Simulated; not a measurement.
# In2C: a trial structure relaxed, part 2 of 2

Where does In2C go from the start given, Cr2B type (I4/mcm, No. 140)?

DFT PBE, scalar-relativistic, plane waves, PAW. The steps go on from the part before.

## (4) Changing settings: basis.precision f64, eigensolver.kind davidson

input.yaml reads:

```yaml
crystal:
  lattice:
    - [-2.950459421, 2.950459421, 3.1504064181]
    - [2.950459421, -2.950459421, 3.1504064181]
    - [2.950459421, 2.950459421, -3.1504064181]
  atoms:
    - { symbol: In, position: [0.6798646996, 0.1798646996, 0.8597293992] }
    - { symbol: In, position: [0.1798646996, 0.3201353004, 0.5] }
    - { symbol: In, position: [0.3201353004, 0.8201353004, 0.1402706008] }
    - { symbol: In, position: [0.8201353004, 0.6798646996, 0.5] }
    - { symbol: C, position: [0.25, 0.25, 0.0] }
    - { symbol: C, position: [0.75, 0.75, 0.0] }
basis:
  ecutwfc: 420
  precision: f64
kpoints:
  mp_grid: { grid: [10, 10, 10] }
hamiltonian:
  xc: pbe
scf:
  occupations: { method: gaussian, width: 0.1 }
  eigensolver: { kind: davidson }
output:
  forces: true
  eigenvalues: true
  stress: true
```

On the command line:

```console
dft run input.yaml --threads 1 --pin off --max-ram 2560MiB --backend cpu --events-out ev --progress --plain --runs-dir out
```

The program printed (excerpt; [...] marks lines left out):

```text
Warning: RAYON_NUM_THREADS=1 ignored (pool sized by the plan → 1); use --threads N
[...]
Pseudopotentials: kind: paw
Pseudopotential: In, paw, valence charge 13, recommended cutoff 420 eV (normal), In.paw
Pseudopotential: C, paw, valence charge 4, recommended cutoff 420 eV (normal), C.paw
Functional definition: PBE
[...]
Crystal: 6 atoms, lattice volume = 109.700 Å³
Basis set: ecut = 420 eV, 2171 PW (Γ), exchange–correlation on 72×72×72 points (8 copies of the dense FFT grid, shifted against one another)
Bands: 36, of which v1, the nominal top of the filled ones, is band 30 counted from 1 (29 counted from 0)
Symmetry: 16 space group operations
Space group: I4/mcm (ITA 140), of the structure as read, at distance tolerance 4.8e-5 Å
k-points: 102 of 1000
[...]
SCF iter   1: F=—  HF=-22885.418209 eV  |F-HF|=—  |Δ(HF+E_count)|=         —  Δρ=3.89e-3  dr2=1.82e-2  ethr=1.77e-3  ⟨swp⟩=7.5  Hψ=16826  notcnv=2
[...]
SCF converged after 7 iterations
Free energy (F): -22885.416717 eV
[...]
E sigma→0 (E₀):  -22885.410205 eV
Entropy (-TS):   -0.013024 eV (-2.171 meV/atom)
Fermi energy:    11.236310 eV
[...]
--- Forces (eV/Å), atoms counted from 1 ---
  atom   1  In     0.00098552     0.00098552     0.00000000
  atom   2  In    -0.00098552     0.00098552    -0.00000000
  atom   3  In    -0.00098552    -0.00098552     0.00000000
  atom   4  In     0.00098552    -0.00098552    -0.00000000
  atom   5  C      0.00000000     0.00000000     0.00000000
  atom   6  C      0.00000000     0.00000000     0.00000000
[...]
--- Stress (GPa, compression-positive) ---
       -0.001960       0.000000      -0.000000
        0.000000      -0.001960       0.000000
       -0.000000       0.000000       0.025988
  P = ⅓ Tr σ = 0.0074 GPa (0.074 kbar)
--- Band table (eV; the first three rows and the last of 102) ---
[...]
```

It took 84 s on 1 thread of AMD EPYC (Zen 3), shared host; peak memory 0.53 GiB.

```
    run     ending  energy change  pressure (GPa)  gap (eV)  force (eV/Å)  cycles     time
 step 3  converged              0             0.0      0.00          0.00       -  9.9 min
variant  converged   0.0 meV/atom             0.0      0.00          0.00       7     84 s
```

With the changed arithmetic precision and solver the energy agrees within 0.5 meV/atom.

## (5) Results

This closing draws on all 2 parts. Changes of volume or cell count from the first structure of part 1.

Formation energies count from the elements, computed with the same settings in runs not shown here.

```
                          quantity                                                                      value
               cell (conventional)  a = 5.901 Å, b = 5.901 Å, c = 6.301 Å, α = 90.00°, β = 90.00°, γ = 90.00°
                       space group                                                           I4/mcm (No. 140)
                            volume                                                              18.28 Å³/atom
                   gap on the mesh                                                               none (metal)
formation energy from the elements                                                             +1.310 eV/atom
```

In words: The space group stayed I4/mcm, and from the first guess the volume went from 18.93 to 18.28 Å³/atom. The formation energy of +1.31 eV/atom is positive, so the elements lie lower than this structure; another structure of the compound can lie lower.
